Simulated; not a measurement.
# ZrH3: one candidate structure, part 4 of 4

Where does ZrH3 go from the start given, BCl3 type (P6_3/m, No. 176)?

DFT PBE, scalar-relativistic, plane waves, PAW. Earlier steps stand in the parts before.

## 6. Changing settings: mp_grid.grid [8, 8, 8], occupations.method fermi_dirac, occupations.width 0.3

input.yaml reads:

```yaml
crystal:
  lattice:
    - [5.232879785, 0.0, 0.0]
    - [-2.6164398925, 4.5318068288, 0.0]
    - [0.0, 0.0, 3.1832206133]
  atoms:
    - { symbol: Zr, position: [0.3333333333, 0.6666666667, 0.25] }
    - { symbol: Zr, position: [0.6666666667, 0.3333333333, 0.75] }
    - { symbol: H, position: [0.9095712627, 0.3161313927, 0.25] }
    - { symbol: H, position: [0.59343987, 0.9095712627, 0.75] }
    - { symbol: H, position: [0.6838686073, 0.59343987, 0.25] }
    - { symbol: H, position: [0.0904287373, 0.6838686073, 0.75] }
    - { symbol: H, position: [0.40656013, 0.0904287373, 0.25] }
    - { symbol: H, position: [0.3161313927, 0.40656013, 0.75] }
basis:
  ecutwfc: 420
kpoints:
  mp_grid: { grid: [8, 8, 8] }
hamiltonian:
  xc: pbe
scf:
  occupations: { method: fermi_dirac, width: 0.3 }
output:
  forces: true
  eigenvalues: true
  stress: true
relax:
  adjacent_minimum: "off"
  f_tol: 0.01
  max_steps: 80
  cell: { stress_tol: 0.05 }
```

Launch:

```bash
dft run input.yaml --threads 1 --pin off --max-ram 2560MiB --backend cpu --events-out ev --progress --plain --runs-dir out
```

What it wrote:

```text
Warning: RAYON_NUM_THREADS=1 ignored (pool sized by the plan → 1); use --threads N
The last accepted step is kept in <dir> (removed where the run ends without a failure and the disk answers)
band count auto-derived: 25 (N_el = 30.0; filled up to band 15; 23 by the electrons, moments and atoms)
Engine: dft, x86_64-unknown-linux-gnu
Pseudopotentials: kind: paw
Pseudopotential: Zr, paw, valence charge 12, recommended cutoff 420 eV (normal), Zr.paw
Pseudopotential: H, paw, valence charge 1, recommended cutoff 420 eV (normal), H.paw
Functional definition: PBE
  parameter kappa = 0.804
  parameter beta = 0.06672455060314922
  exchange = pbe_x(kappa = kappa, mu = beta*pi^2/3)
  correlation = pbe_c(beta = beta)
Crystal: 8 atoms, lattice volume = 75.488 Å³
Basis set: ecut = 420 eV, 1493 PW (Γ), exchange–correlation on 72×72×48 points (8 copies of the dense FFT grid, shifted against one another)
Bands: 25, of which v1, the nominal top of the filled ones, is band 15 counted from 1 (14 counted from 0)
Symmetry: 12 space group operations
Space group: P63/m (ITA 176), of the structure as read, at distance tolerance 4.2e-5 Å
k-points: 60 of 512
Non-local potential: Zr, projectors of the file, l = 0: 3, l = 1: 2, l = 2: 2, l = 3: 2
Non-local potential: H, projectors of the file, l = 0: 2, l = 1: 1
PAW form: soft (Blöchl's): semilocal exchange-correlation on the pseudo side does not see the compensation charge
PAW one-centre angular grid: Zr, 590 points (default); XC on 64 Gauss nodes
PAW one-centre angular grid: H, 110 points (default); XC on 64 Gauss nodes
Initial density: superposition of atomic densities (neutral atoms: chi_scale 0, normalization atom), corrected by the library's trained network
Initial wavefunctions: pseudopotential atomic-orbital guess
Functional: x = pbe(κ = 0.804, μ = 0.2195149727645171), c = pbe(β = 0.06672455060314922)
SCF iter   1: F=—  HF=-8466.204938 eV  |F-HF|=—  |Δ(HF+E_count)|=         —  Δρ=5.15e-3  dr2=2.11e-2  ethr=1.77e-3  ⟨swp⟩=5.0  Hψ=6574  notcnv=0
preconditioner: auto → LDOS  [metal: Δε(μ)=0.041 eV  Ē_g=8.240 eV  σ=0.300 eV  W_gap=0.03  n_scr=8 (ndim 8)  ℏωp=16.0 eV  f_vac=0.045  D(μ)=2.13/eV (n_scr^D=8)  β→1.0]
SCF iter   2: F=—  HF=-8466.200554 eV  |F-HF|=—  |Δ(HF+E_count)|=   4.38e-3  Δρ=1.41e-3  dr2=8.26e-4  ethr=7.03e-5  ⟨swp⟩=2.6  Hψ=2521  notcnv=0
SCF iter   3: F=—  HF=-8466.200680 eV  |F-HF|=—  |Δ(HF+E_count)|=   1.26e-4  Δρ=2.46e-4  dr2=6.09e-5  ethr=2.75e-6  ⟨swp⟩=2.7  Hψ=2572  notcnv=0
SCF iter   4: F=—  HF=-8466.200675 eV  |F-HF|=—  |Δ(HF+E_count)|=   5.00e-6  Δρ=6.25e-5  dr2=2.66e-6  ethr=2.03e-7  ⟨swp⟩=3.0  Hψ=2801  notcnv=0
iter 5 did not close the SCF: its close was put off for the readings that it lacked (scf_convergence_deferred on its scf_iter line)
SCF iter   5: F=-8466.200676 eV  HF=-8466.200676 eV  |F-HF|=5.71e-9  |Δ(HF+E_count)|=   9.09e-7  Δρ=8.36e-6  dr2=7.54e-8  ethr=8.85e-9  ⟨swp⟩=2.0  Hψ=1948  notcnv=0
SCF iter   6: F=-8466.200676 eV  HF=-8466.200676 eV  |F-HF|=5.75e-10  |Δ(HF+E_count)|=   2.93e-8  Δρ=1.51e-6  dr2=9.15e-10  ethr=2.51e-10  ⟨swp⟩=3.3  Hψ=5970  notcnv=0
SCF 1 converged in 6 iterations: F = -8466.200676 eV  dr2 = 9.15e-10
relax step   1: F+E_penalty+E_count = -8466.20067635 eV  Δ(F+E_penalty+E_count) = +0.000e0 eV  max|allowed force component| = 5.732e-2 eV/Å  Δτ_max = 0.0000 Å  P = +0.910 GPa  Ω = 75.488 Å³  (6 SCF iters, dr2 threshold 1.00e-7 eV, accepted)
Crystal: 8 atoms, lattice volume = 76.305 Å³
Basis set: ecut = 420 eV, 1529 PW (Γ), exchange–correlation on 72×72×48 points (8 copies of the dense FFT grid, shifted against one another)
Initial density: handed on by an earlier stage of this run
Initial wavefunctions: those handed on with the density
iter 1 solved again at ethr=5.92e-5 eV; its pass at ethr=3.10e-3 eV (dr2=1.78e-2 eV) is discarded
SCF iter   1: F=—  HF=-8466.198385 eV  |F-HF|=—  |Δ(HF+E_count)|=         —  Δρ=4.71e-3  dr2=1.79e-2  ethr=5.92e-5  ⟨swp⟩=1.1  Hψ=6520  notcnv=0
preconditioner: auto → LDOS  [metal: Δε(μ)=0.029 eV  Ē_g=8.115 eV  σ=0.300 eV  W_gap=0.02  n_scr=8 (ndim 8)  ℏωp=15.9 eV  f_vac=0.041  D(μ)=2.22/eV (n_scr^D=8)  β→1.0]
SCF iter   2: F=—  HF=-8466.192896 eV  |F-HF|=—  |Δ(HF+E_count)|=   5.49e-3  Δρ=9.58e-4  dr2=3.93e-4  ethr=5.92e-5  ⟨swp⟩=2.0  Hψ=1931  notcnv=0
SCF iter   3: F=—  HF=-8466.193103 eV  |F-HF|=—  |Δ(HF+E_count)|=   2.07e-4  Δρ=2.16e-4  dr2=3.60e-5  ethr=1.31e-6  ⟨swp⟩=2.4  Hψ=2636  notcnv=0
SCF iter   4: F=—  HF=-8466.193103 eV  |F-HF|=—  |Δ(HF+E_count)|=   1.28e-7  Δρ=4.19e-5  dr2=2.06e-6  ethr=1.20e-7  ⟨swp⟩=2.8  Hψ=2595  notcnv=0
SCF iter   5: F=-8466.193104 eV  HF=-8466.193104 eV  |F-HF|=2.26e-9  |Δ(HF+E_count)|=   6.45e-7  Δρ=6.80e-6  dr2=5.42e-8  ethr=2.67e-9  ⟨swp⟩=6.5  Hψ=6029  notcnv=0
SCF 2 converged in 5 iterations: F = -8466.193104 eV  dr2 = 5.42e-8
relax step   2: F+E_penalty+E_count = -8466.19310365 eV  Δ(F+E_penalty+E_count) = +7.573e-3 eV  max|allowed force component| = 1.016e-1 eV/Å  Δτ_max = 0.0407 Å  P = -1.457 GPa  Ω = 76.305 Å³  energy of the carried Pulay correction = -8.136e-4 eV  (5 SCF iters, dr2 threshold 8.00e-7 eV, rejected (line search))
Crystal: 8 atoms, lattice volume = 75.853 Å³
Basis set: ecut = 420 eV, 1505 PW (Γ), exchange–correlation on 72×72×48 points (8 copies of the dense FFT grid, shifted against one another)
iter 1 solved again at ethr=2.31e-5 eV; its pass at ethr=3.10e-3 eV (dr2=6.92e-3 eV) is discarded
SCF iter   1: F=—  HF=-8466.205705 eV  |F-HF|=—  |Δ(HF+E_count)|=         —  Δρ=3.03e-3  dr2=6.98e-3  ethr=2.31e-5  ⟨swp⟩=1.6  Hψ=5943  notcnv=0
preconditioner: auto → LDOS  [metal: Δε(μ)=0.028 eV  Ē_g=8.215 eV  σ=0.300 eV  W_gap=0.02  n_scr=8 (ndim 8)  ℏωp=16.0 eV  f_vac=0.044  D(μ)=2.16/eV (n_scr^D=8)  β→1.0]
SCF iter   2: F=—  HF=-8466.203583 eV  |F-HF|=—  |Δ(HF+E_count)|=   2.12e-3  Δρ=5.84e-4  dr2=1.48e-4  ethr=2.31e-5  ⟨swp⟩=2.0  Hψ=1922  notcnv=0
SCF iter   3: F=—  HF=-8466.203659 eV  |F-HF|=—  |Δ(HF+E_count)|=   7.62e-5  Δρ=1.34e-4  dr2=1.33e-5  ethr=4.93e-7  ⟨swp⟩=2.4  Hψ=2650  notcnv=0
SCF iter   4: F=—  HF=-8466.203654 eV  |F-HF|=—  |Δ(HF+E_count)|=   4.73e-6  Δρ=2.57e-5  dr2=7.31e-7  ethr=4.43e-8  ⟨swp⟩=2.8  Hψ=2593  notcnv=0
SCF iter   5: F=—  HF=-8466.203655 eV  |F-HF|=—  |Δ(HF+E_count)|=   1.89e-7  Δρ=4.11e-6  dr2=1.87e-8  ethr=2.44e-9  ⟨swp⟩=2.0  Hψ=1944  notcnv=0
SCF iter   6: F=—  HF=-8466.203655 eV  |F-HF|=—  |Δ(HF+E_count)|=   9.67e-9  Δρ=8.17e-7  dr2=2.82e-10  ethr=6.25e-11  ⟨swp⟩=2.7  Hψ=2770  notcnv=0
SCF iter   7: F=-8466.203655 eV  HF=-8466.203655 eV  |F-HF|=1.82e-12  |Δ(HF+E_count)|=  1.38e-10  Δρ=1.35e-7  dr2=1.45e-11  ethr=1.00e-12  ⟨swp⟩=5.4  Hψ=5286  notcnv=0
SCF 3 converged in 7 iterations: F = -8466.203655 eV  dr2 = 1.45e-11
relax step   3: F+E_penalty+E_count = -8466.20365459 eV  Δ(F+E_penalty+E_count) = -2.978e-3 eV  max|allowed force component| = 7.886e-4 eV/Å  Δτ_max = 0.0135 Å  P = -0.056 GPa  Ω = 75.853 Å³  energy of the carried Pulay correction = -3.644e-4 eV  (7 SCF iters, accepted)
Crystal: 8 atoms, lattice volume = 75.816 Å³
iter 1 solved again at ethr=8.50e-9 eV; its pass at ethr=3.10e-3 eV (dr2=2.55e-6 eV) is discarded
SCF iter   1: F=—  HF=-8466.203716 eV  |F-HF|=—  |Δ(HF+E_count)|=         —  Δρ=7.08e-5  dr2=2.60e-6  ethr=8.50e-9  ⟨swp⟩=2.5  Hψ=6722  notcnv=0
preconditioner: auto → LDOS  [metal: Δε(μ)=0.014 eV  Ē_g=8.212 eV  σ=0.300 eV  W_gap=0.01  n_scr=8 (ndim 8)  ℏωp=16.0 eV  f_vac=0.043  D(μ)=2.17/eV (n_scr^D=8)  β→1.0]
SCF iter   2: F=—  HF=-8466.203710 eV  |F-HF|=—  |Δ(HF+E_count)|=   6.21e-6  Δρ=1.46e-5  dr2=1.20e-7  ethr=8.50e-9  ⟨swp⟩=2.0  Hψ=1915  notcnv=0
SCF iter   3: F=-8466.203710 eV  HF=-8466.203710 eV  |F-HF|=2.29e-10  |Δ(HF+E_count)|=   3.03e-9  Δρ=2.87e-6  dr2=7.83e-9  ethr=1.30e-10  ⟨swp⟩=4.8  Hψ=4806  notcnv=0
SCF 4 converged in 3 iterations: F = -8466.203710 eV  dr2 = 7.83e-9
relax step   4: F+E_penalty+E_count = -8466.20370951 eV  Δ(F+E_penalty+E_count) = -5.492e-5 eV  max|allowed force component| = 6.516e-4 eV/Å  Δτ_max = 0.0006 Å  P = -0.016 GPa  Ω = 75.816 Å³  energy of the carried Pulay correction = -3.272e-4 eV  (3 SCF iters, dr2 threshold 3.91e-8 eV, accepted)
Initial wavefunctions: pseudopotential atomic-orbital guess (no wavefunctions were taken with the density)
iter 1 solved again at ethr=6.27e-9 eV; its pass at ethr=3.10e-3 eV (dr2=1.88e-6 eV) is discarded
SCF iter   1: F=—  HF=-8466.203947 eV  |F-HF|=—  |Δ(HF+E_count)|=         —  Δρ=8.70e-5  dr2=1.50e-7  ethr=6.27e-9  ⟨swp⟩=4.1  Hψ=11338  notcnv=0
preconditioner: auto → LDOS  [metal: Δε(μ)=0.014 eV  Ē_g=8.212 eV  σ=0.300 eV  W_gap=0.01  n_scr=8 (ndim 8)  ℏωp=16.0 eV  f_vac=0.044  D(μ)=2.17/eV (n_scr^D=8)  β→1.0]
SCF iter   2: F=—  HF=-8466.204050 eV  |F-HF|=—  |Δ(HF+E_count)|=   1.03e-4  Δρ=1.90e-6  dr2=1.76e-9  ethr=4.99e-10  ⟨swp⟩=2.0  Hψ=1922  notcnv=0
SCF iter   3: F=—  HF=-8466.204050 eV  |F-HF|=—  |Δ(HF+E_count)|=  3.75e-10  Δρ=5.02e-7  dr2=1.31e-10  ethr=1.00e-12  ⟨swp⟩=7.9  Hψ=6805  notcnv=0
SCF iter   4: F=-8466.204050 eV  HF=-8466.204050 eV  |F-HF|=7.28e-12  |Δ(HF+E_count)|=  3.64e-12  Δρ=7.66e-8  dr2=2.94e-12  ethr=1.00e-12  ⟨swp⟩=4.2  Hψ=4302  notcnv=0
SCF 5 converged in 4 iterations: F = -8466.204050 eV  dr2 = 2.94e-12
relax step   5: F+E_penalty+E_count = -8466.20405022 eV  Δ(F+E_penalty+E_count) = -3.407e-4 eV  max|allowed force component| = 6.423e-4 eV/Å  Δτ_max = 0.0000 Å  P = -0.016 GPa  Ω = 75.816 Å³  stress off target by 5.32e-2 GPa  SCF on the basis re-selected at this cell (its energy is not comparable with the rows above)  (4 SCF iters)
basis re-selected at this cell: Δ(F+E_penalty+E_count) = -3.407e-4 eV, ΔP = +0.001 GPa vs the last step (what re-selecting the basis moved, of the pressure what is left beyond the Pulay correction that the steps carried, after the strain that the cell walked since its last selection, with what the two solves' SCF thresholds leave and, on support functions, any second-order correction that the steps lacked; it is no measure of the basis error at this ecutwfc). This SCF's stress stands 5.32e-2 GPa from its target on what of the cell is left free (relax.cell.stress_tol is 5.00e-2 GPa) and its largest allowed force component is 6.42e-4 eV/Å (relax.f_tol is 1.00e-2 eV/Å): not within both, so this SCF does not close the relaxation
Crystal: 8 atoms, lattice volume = 75.803 Å³
iter 1 solved again at ethr=2.38e-9 eV; its pass at ethr=3.10e-3 eV (dr2=7.14e-7 eV) is discarded
SCF iter   1: F=—  HF=-8466.204073 eV  |F-HF|=—  |Δ(HF+E_count)|=         —  Δρ=4.30e-5  dr2=8.40e-7  ethr=2.38e-9  ⟨swp⟩=3.0  Hψ=7089  notcnv=0
preconditioner: auto → LDOS  [metal: Δε(μ)=0.014 eV  Ē_g=8.213 eV  σ=0.300 eV  W_gap=0.01  n_scr=8 (ndim 8)  ℏωp=16.0 eV  f_vac=0.044  D(μ)=2.16/eV (n_scr^D=8)  β→1.0]
SCF iter   2: F=—  HF=-8466.204067 eV  |F-HF|=—  |Δ(HF+E_count)|=   5.93e-6  Δρ=7.90e-6  dr2=2.73e-8  ethr=2.38e-9  ⟨swp⟩=2.0  Hψ=1912  notcnv=0
SCF iter   3: F=-8466.204067 eV  HF=-8466.204067 eV  |F-HF|=7.09e-11  |Δ(HF+E_count)|=   3.37e-9  Δρ=1.46e-6  dr2=1.60e-9  ethr=2.36e-11  ⟨swp⟩=4.9  Hψ=4873  notcnv=0
SCF 6 converged in 3 iterations: F = -8466.204067 eV  dr2 = 1.60e-9
relax step   6: F+E_penalty+E_count = -8466.20406745 eV  Δ(F+E_penalty+E_count) = -1.723e-5 eV  max|allowed force component| = 2.918e-4 eV/Å  Δτ_max = 0.0004 Å  P = -0.000 GPa  Ω = 75.803 Å³  energy of the carried Pulay correction = +1.199e-5 eV  (3 SCF iters, dr2 threshold 7.07e-9 eV, accepted)
iter 1 solved again at ethr=6.06e-9 eV; its pass at ethr=3.10e-3 eV (dr2=1.82e-6 eV) is discarded
SCF iter   1: F=—  HF=-8466.204062 eV  |F-HF|=—  |Δ(HF+E_count)|=         —  Δρ=1.77e-6  dr2=1.56e-9  ethr=6.06e-9  ⟨swp⟩=4.1  Hψ=11377  notcnv=0
SCF iter   2: F=—  HF=-8466.204056 eV  |F-HF|=—  |Δ(HF+E_count)|=   6.13e-6  Δρ=4.66e-7  dr2=1.26e-10  ethr=5.19e-12  ⟨swp⟩=2.9  Hψ=2804  notcnv=0
SCF iter   3: F=-8466.204056 eV  HF=-8466.204056 eV  |F-HF|=7.28e-12  |Δ(HF+E_count)|=  3.46e-11  Δρ=1.32e-7  dr2=1.44e-11  ethr=1.00e-12  ⟨swp⟩=6.8  Hψ=6189  notcnv=0
SCF 7 converged in 3 iterations: F = -8466.204056 eV  dr2 = 1.44e-11
relax step   7: F+E_penalty+E_count = -8466.20405593 eV  Δ(F+E_penalty+E_count) = +1.153e-5 eV  max|allowed force component| = 2.994e-4 eV/Å  Δτ_max = 0.0000 Å  P = -0.000 GPa  Ω = 75.803 Å³  stress off target by 6.05e-3 GPa  SCF on the basis re-selected at this cell (its energy is not comparable with the rows above)  (3 SCF iters)
basis re-selected at this cell: Δ(F+E_penalty+E_count) = +1.153e-5 eV, ΔP = -0.000 GPa vs the last step (what re-selecting the basis moved, of the pressure what is left beyond the Pulay correction that the steps carried, after the strain that the cell walked since its last selection, with what the two solves' SCF thresholds leave and, on support functions, any second-order correction that the steps lacked; it is no measure of the basis error at this ecutwfc). This SCF's stress stands 6.05e-3 GPa from its target on what of the cell is left free (relax.cell.stress_tol is 5.00e-2 GPa) and its largest allowed force component is 2.99e-4 eV/Å (relax.f_tol is 1.00e-2 eV/Å): within both
SCF converged after 3 iterations
Free energy (F): -8466.204056 eV
Harris-Foulkes:  -8466.204056 eV  (|F-HF|=7.28e-12)
Internal energy: -8465.570631 eV  (E = F + TS)
E sigma→0 (E₀):  -8465.887344 eV
Entropy (-TS):   -0.633425 eV (-79.178 meV/atom)
Fermi energy:    8.933018 eV
--- Per-component energies (eV) ---
  E_band       = -323.384488
  E_kinetic    = 750.545626
  E_local      = -1881.034807  (includes V_loc(G=0)·N_el)
  E_nonlocal   = 166.113866
  E_hartree    = 629.563777
  E_xc         = -379.414590
  E_vxc        = -454.517756  (∫ρ·V_xc dr)
  E_paw        = -5910.432844  (= ΣΔE_a)
  E_vpaw       = -163.611772  (= ΣTr[D̂ρ^β])
  E_aug_tail   = -0.007127  (compensation charges beyond the density's cutoff)
  E_ewald      = -1840.904532
  E_smearing   = -0.633425  (= −TS)
  E_closure    = 0.000000  (closes the sum)
  Σ components = -8466.204056   (vs F -8466.204056, Δ=0.00e0)
--- Forces (eV/Å), atoms counted from 1 ---
  atom   1  Zr    -0.00000000    -0.00000000    -0.00000000
  atom   2  Zr     0.00000000     0.00000000     0.00000000
  atom   3  H      0.00025930     0.00014969     0.00000000
  atom   4  H      0.00000001     0.00029941    -0.00000000
  atom   5  H     -0.00025929     0.00014972     0.00000000
  atom   6  H     -0.00025930    -0.00014969    -0.00000000
  atom   7  H     -0.00000001    -0.00029941     0.00000000
  atom   8  H      0.00025929    -0.00014972    -0.00000000
  max |Σ_I F_I| component: 2.22e-18 eV/Å
--- Stress (GPa, compression-positive) ---
        0.002852       0.000000       0.000000
       -0.000000       0.002852      -0.000000
        0.000000      -0.000000      -0.006053
  P = ⅓ Tr σ = -0.0001 GPa (-0.001 kbar)
--- Band table (eV; the first three rows and the last of 60) ---
  k-point 0: bands = ["-40.4967", "-40.4246", "-18.7438", "-18.7438", "-18.4167", "-18.4167", "-18.2685", "-18.1443", "-0.2821", "3.2802", "4.4461", "4.4461", "4.6705", "4.6705", "8.2929", "10.1965", "10.1965", "11.6442", "11.6442", "11.9330", "11.9330", "14.1411", "14.2979", "14.2979", "14.3113"]
  k-point 1: bands = ["-40.4862", "-40.4195", "-18.7199", "-18.7199", "-18.4169", "-18.4169", "-18.3572", "-18.2442", "0.0287", "3.5590", "4.3372", "4.3372", "4.4997", "4.4997", "8.6832", "9.9801", "9.9801", "11.2533", "11.2533", "12.5966", "12.5966", "14.2748", "14.3206", "14.5651", "14.5651"]
  k-point 2: bands = ["-40.4595", "-40.4082", "-18.6562", "-18.6562", "-18.5639", "-18.4803", "-18.4230", "-18.4230", "0.8735", "4.0425", "4.0425", "4.0876", "4.1035", "4.1035", "9.8142", "9.8582", "9.8582", "11.2020", "11.2020", "13.0885", "13.0885", "13.5888", "14.5076", "14.5076", "14.7170"]
  k-point 59: bands = ["-40.4067", "-40.4067", "-18.8895", "-18.8895", "-18.5016", "-18.5016", "-18.4289", "-18.4289", "3.2563", "3.2563", "3.6600", "3.6600", "4.2275", "4.2275", "8.9383", "8.9383", "10.4322", "10.4322", "11.4934", "11.4934", "14.3861", "14.3861", "14.7867", "14.7867", "16.0014"]
--- Relaxed structure (5 steps of the walk, 4 accepted, 2 SCFs on fresh bases) ---
  F+E_penalty+E_count = -8466.20405593 eV   max|allowed force component| = 2.994e-4 eV/Å   (the final SCF, on the basis selected at the relaxed cell)
  cell:  # Å, volume = 75.8026 Å³
    - [5.23792489568262, -1.2689593108773095e-19, -3.1795111436811264e-33]
    - [-2.61896244784131, 4.536176022776105, 5.360263349787731e-19]
    - [-1.9341329876811245e-33, 3.7651430064052715e-19, 3.1903256327773226]
  atoms:
    - { symbol: Zr, position: [0.3333333333333333, 0.6666666666666669, 0.25] }
    - { symbol: Zr, position: [0.666666666666667, 0.33333333333333337, 0.7500000000000001] }
    - { symbol: H, position: [0.9103768212096011, 0.31386278662660305, 0.25] }
    - { symbol: H, position: [0.596514034582998, 0.9103768212096011, 0.7500000000000001] }
    - { symbol: H, position: [0.686137213373397, 0.596514034582998, 0.25] }
    - { symbol: H, position: [0.08962317879039894, 0.686137213373397, 0.7500000000000001] }
    - { symbol: H, position: [0.40348596541700205, 0.08962317879039897, 0.25] }
    - { symbol: H, position: [0.3138627866266031, 0.4034859654170021, 0.7500000000000001] }
```

It took 63 s on 1 thread of Intel Xeon Platinum 8259CL at 2.50GHz (Skylake/Cascade Lake), shared host; peak memory 0.46 GiB.

| run | ending | energy change | pressure (GPa) | gap (eV) | force (eV/Å) | cycles | time |
| --- | --- | --- | --- | --- | --- | --- | --- |
| step 5 | converged | 0 | 0.0 | 0.00 | 0.00 | - | 2.4 min |
| variant | converged | -0.4 meV/atom (σ→0) | 0.0 | 0.00 | 0.00 | 31 | 63 s |

Changing the k-point mesh and smearing moves the energy by -0.4 meV/atom (σ→0 values), and the final volume goes from 75.45 to 75.80 Å³. More than one kind of setting changed, and this run alone doesn't tell their shares apart. Cost: 63 s against 2.4 min.

## 7. Results

What follows sums up all 4 parts. Changes of volume or cell count from the first structure of part 1.

Formation energies count from the elements, computed with the same settings in runs not shown here.

```
                          quantity                                                                       value
                              cell  a = 5.243 Å, b = 5.243 Å, c = 3.169 Å, α = 90.00°, β = 90.00°, γ = 120.00°
                       space group                                                            P6_3/m (No. 176)
                            volume                                                                9.43 Å³/atom
                   gap on the mesh                                                                none (metal)
formation energy from the elements                                                              -0.373 eV/atom
```

**Reading.** The space group stayed P6_3/m, and from the first guess the volume went from 8.53 to 9.43 Å³/atom. With -0.37 eV/atom it lies under the elements, which doesn't yet make it stable against other compounds of them. Where forces pass 15 eV/Å atoms stand far too close, the PAW spheres overlap strongly and those numbers are rough.
